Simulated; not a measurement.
**LuZn on several prototypes: ranking of structure types by relaxed energy**

Aim: a ranking of structure types by relaxed energy, for LuZn on several prototypes, run from a script.

All numbers are computed with an electronic-structure code, driven from Python. Level of theory: DFT r2SCAN, plane waves, PAW.

## Step 1: The structure

LuZn P6_3mc: The structure is hexagonal, space group P6_3mc (No. 186). Conventional cell: a = 4.290 Å, b = 4.290 Å, c = 7.006 Å, α = 90.00°, β = 90.00°, γ = 120.00°. Around Lu (site symmetry 3m) lie 4 Zn at 2.63 Å. Zn (site symmetry 3m) has 4 Lu at 2.63 Å as nearest neighbours.

LuZn Pm-3m: The structure is cubic, space group Pm-3m (No. 221). Conventional cell: a = 3.490 Å, b = 3.490 Å, c = 3.490 Å, α = 90.00°, β = 90.00°, γ = 90.00°. Around Lu (site symmetry m-3m) lie 8 Zn at 3.02 Å. Zn (site symmetry m-3m) is surrounded by 8 Lu at 3.02 Å.

LuZn Fm-3m: The structure is cubic, space group Fm-3m (No. 225). The conventional cell has a = 5.680 Å, b = 5.680 Å, c = 5.680 Å, α = 90.00°, β = 90.00°, γ = 90.00°. Around Lu (site symmetry m-3m) lie 6 Zn at 2.84 Å. Around Zn (site symmetry m-3m) lie 6 Lu at 2.84 Å.

The script holds or builds the structure itself.

## Step 2: The script

File prototypes_luzn.py:

```python
"""Relaxed energies of LuZn in several structure types."""

import warnings

import dft
import numpy as np
import spglib


def wurtzite(a_site, b_site, a):
    return (
        dft.Lattice.from_parameters(a, a, 1.633 * a, alpha=90, beta=90, gamma=120)
        .space_group(186)
        .atom(a_site, (1 / 3, 2 / 3, 0))
        .atom(b_site, (1 / 3, 2 / 3, 0.375))
    )


def cscl(A, B, a):
    return (
        dft.Lattice.cubic(a)
        .space_group(221)
        .atom(A, (0, 0, 0))
        .atom(B, (0.5, 0.5, 0.5))
    )


def rocksalt(first, second, a):
    return dft.Crystal.rocksalt(first, second, a=a)


def solve(name, crystal):
    calc = (
        crystal.calculation()
        .functional("r2SCAN")
        .basis(21 * dft.Ha)
        .kpoints(spacing=0.27)
        .occupations("fermi_dirac", width=0.1)
        .stress()
        .band_table()
    )
    calc = calc.relax(force_tolerance=0.02, max_steps=40, cell=True)
    return calc.run()


def space_group(outcome):
    sites = outcome.report["lattice"]["sites"]
    kinds = sorted({site["symbol"] for site in sites})
    cell = (outcome.lattice.cell_ang, [site["position_frac"] for site in sites], [kinds.index(site["symbol"]) for site in sites])
    return spglib.get_spacegroup(cell, symprec=0.01)


def volume_per_atom(outcome):
    return abs(np.linalg.det(outcome.lattice.cell_ang)) / len(outcome.lattice.sites)

# starting lattice constants are rough guesses; the relaxation finds the rest
warnings.simplefilter("ignore", dft.DeckWarning)

phases = {}
phases["wurtzite"] = wurtzite("Lu", "Zn", 4.29)
phases["CsCl"] = cscl("Lu", "Zn", 3.49)
phases["rocksalt"] = rocksalt("Lu", "Zn", 5.68)

done = {}
for name, crystal in phases.items():
    done[name] = solve(name, crystal)
    print(f"{name}: {done[name].report['energy_sigma0_ev']:.4f} eV, {len(done[name].lattice.sites)} atoms")

energy = {name: o.report["energy_sigma0_ev"] / len(o.lattice.sites) for name, o in done.items()}
lowest = min(energy.values())
rows = [(name, len(o.lattice.sites), 1000 * (energy[name] - lowest), space_group(o), volume_per_atom(o)) for name, o in done.items()]
rows.sort(key=lambda row: row[2])
print("     phase       atoms  dE (meV/atom)  space group  V (A^3/atom)")
for row in rows:
    print(f"{str(row[0]):>10}  {row[1]:10d}  {row[2]:13.1f}  {str(row[3]):>11}  {row[4]:12.3f}")
```

## Step 3: The calls as engine input

The engine receives this input (first run):

```yaml
crystal:
  lattice:
    a: 4.29
    b: 4.29
    c: 7.0055700000000005
    alpha: 90.0
    beta: 90.0
    gamma: 120.0
  space_group: 186
  atoms:
    - { symbol: Lu, position: [0.3333333333333333, 0.6666666666666666, 0.0] }
    - { symbol: Zn, position: [0.3333333333333333, 0.6666666666666666, 0.375] }
basis:
  ecutwfc: 571.4391111657479
kpoints:
  mp_grid:
    kspacing: 0.27
hamiltonian:
  xc: r2scan
scf:
  occupations:
    method: fermi_dirac
    width: 0.1
relax:
  f_tol: 0.02
  max_steps: 40
  cell: {}
output:
  stress: true
  eigenvalues: true
```

## Step 4: Launch

Started as:

```
$ python prototypes_luzn.py
```

What it wrote:

```text
wurtzite: -36136.9799 eV, 4 atoms
CsCl: -18070.1672 eV, 2 atoms
rocksalt: -18069.4410 eV, 2 atoms
     phase       atoms  dE (meV/atom)  space group  V (A^3/atom)
      CsCl           2            0.0  Pm-3m (221)        20.676
  rocksalt           2          363.1  Fm-3m (225)        23.446
  wurtzite           4          838.6  P6_3/mmc (194)        29.178
```

Wall time 11 min (1 thread of Arm Neoverse V1, shared host); peak memory 0.87 GiB.

## Step 5: Inputs of later runs

The engine's inputs for the other runs:

Run 2, against run 1:

```diff
@@ -3,7 +3,3 @@
-    a: 4.29
-    b: 4.29
-    c: 7.0055700000000005
-    alpha: 90.0
-    beta: 90.0
-    gamma: 120.0
-  space_group: 186
+    bravais: cubic
+    a: 3.49
+  space_group: 221
@@ -11,2 +7,2 @@
-    - { symbol: Lu, position: [0.3333333333333333, 0.6666666666666666, 0.0] }
-    - { symbol: Zn, position: [0.3333333333333333, 0.6666666666666666, 0.375] }
+    - { symbol: Lu, position: [0.0, 0.0, 0.0] }
+    - { symbol: Zn, position: [0.5, 0.5, 0.5] }
```

Run 3, against run 1:

```diff
@@ -3,7 +3,3 @@
-    a: 4.29
-    b: 4.29
-    c: 7.0055700000000005
-    alpha: 90.0
-    beta: 90.0
-    gamma: 120.0
-  space_group: 186
+    - [0.0, 2.84, 2.84]
+    - [2.84, 0.0, 2.84]
+    - [2.84, 2.84, 0.0]
@@ -11,2 +7,2 @@
-    - { symbol: Lu, position: [0.3333333333333333, 0.6666666666666666, 0.0] }
-    - { symbol: Zn, position: [0.3333333333333333, 0.6666666666666666, 0.375] }
+    - { symbol: Lu, position: [0.0, 0.0, 0.0] }
+    - { symbol: Zn, position: [0.5, 0.5, 0.5] }
```

Lines on the test bed's own set-up are left out of the output.

## Step 6: The engine's runs

The 3 runs, in the order started:

```tsv
run	system	space group at the end	energy from run 2 (meV/atom)	final volume (Å³/atom)	pressure (GPa)	SCF cycles in all	CPU time (s)
1	LuZn (4 atoms)	P6_3/mmc	838.61	29.18	0.01	101	600
2	LuZn (2 atoms)	Pm-3m	0.00	20.68	0.00	36	28
3	LuZn (2 atoms)	Fm-3m	363.10	23.45	-0.03	34	33
```

Energies are extrapolated to zero smearing width, as in the script. 

## Step 7: The relaxation of run 1, step by step

Step by step:

```
step  E - E(step 1) (eV/cell)  largest force component (eV/Å)  pressure (GPa)  volume (Å³)
   1                   0.0000                          0.0865            4.73       111.66
   2                  -0.1724                          0.0097           -0.34       125.68
   3                  -0.1797                          0.0519           -0.11       124.74
   4                  -0.2058                          0.1165           -0.17       124.54
   5                  -0.3182                          0.2615           -0.43       124.09
   6                  -0.5877                          0.4240           -0.73       122.37
   7                  -0.9455                          0.5009           -0.57       119.04
   8                  -1.2504                          0.2929            0.34       115.16
   9                  -1.1620                          0.7852            1.71       114.09
  10                  -1.2973                          0.0040           -0.01       116.71
  11                  -1.2999                          0.0040            0.01       116.71
```

Step 1 is the start. Step 11 repeats the geometry before it on a plane-wave basis chosen anew for that cell, so its energy need not be comparable with the rows above. Step 9 was tried and not accepted.

|  | before | after | change |
| --- | --- | --- | --- |
| a (Å) | 4.290 | 4.869 | +13.5 % |
| b (Å) | 4.290 | 4.869 | +13.5 % |
| c (Å) | 7.006 | 5.684 | -18.9 % |
| volume (Å³/atom) | 27.91 | 29.18 | +4.5 % |
| shortest distance (Å) | 2.627 | 2.811 | +7.0 % |
| space group (0.01 Å) | P6_3mc | P6_3/mmc | changed |

The run keeps the 12 symmetry operations of the start, so it could not have lowered the symmetry.

## Step 8: How the relaxation of run 2 went

Relaxation path:

```
step  energy from step 1 (eV/cell)  largest force component (eV/Å)  pressure (GPa)  volume (Å³)
   1                        0.0000                          0.0000           -1.95        42.51
   2                       -0.0049                          0.0000            1.22        40.71
   3                       -0.0073                          0.0000           -0.05        41.38
   4                       -0.0073                          0.0000            0.00        41.35
   5                       -0.0072                          0.0000            0.00        41.35
```

Step 1 is the start. Step 5 repeats the geometry before it on a plane-wave basis chosen anew for that cell, so its energy need not be comparable with the rows above.

|  | before | after | change |
| --- | --- | --- | --- |
| a (Å) | 3.490 | 3.458 | -0.9 % |
| b (Å) | 3.490 | 3.458 | -0.9 % |
| c (Å) | 3.490 | 3.458 | -0.9 % |
| volume (Å³/atom) | 21.25 | 20.68 | -2.7 % |
| shortest distance (Å) | 3.022 | 2.995 | -0.9 % |
| space group (0.01 Å) | Pm-3m | Pm-3m | same |

The run keeps the 48 symmetry operations of the start, so it could not have lowered the symmetry.

## Step 9: Outcome

| quantity | value |
| --- | --- |
| runs compared | 3 |
| lowest | run 2 (Pm-3m) |
| next above it by | 363.1 meV/atom |

In words: By space group at the end of each run: Pm-3m (+0 meV an atom, 20.7 Å³), Fm-3m (+363 meV an atom, 23.4 Å³) and P6_3/mmc (+839 meV an atom, 29.2 Å³). In run 1, over 8 moves the cell grew by 4.5 % in volume, and within 0.02 Å the space group became P6_3/mmc. In run 2, the volume shrank by 2.7 % over 3 moves, and the space group stayed Pm-3m. What to keep in mind:
- For the metals among these cells the mesh is coarse, so their volumes and pressures are rough.
- The cells are built on prototypes, so they need not be phases found in nature. Rows bear the name of their start, and a relaxation keeps or raises the symmetry. Differences under about 40 meV an atom lie within the error of mesh and functional.
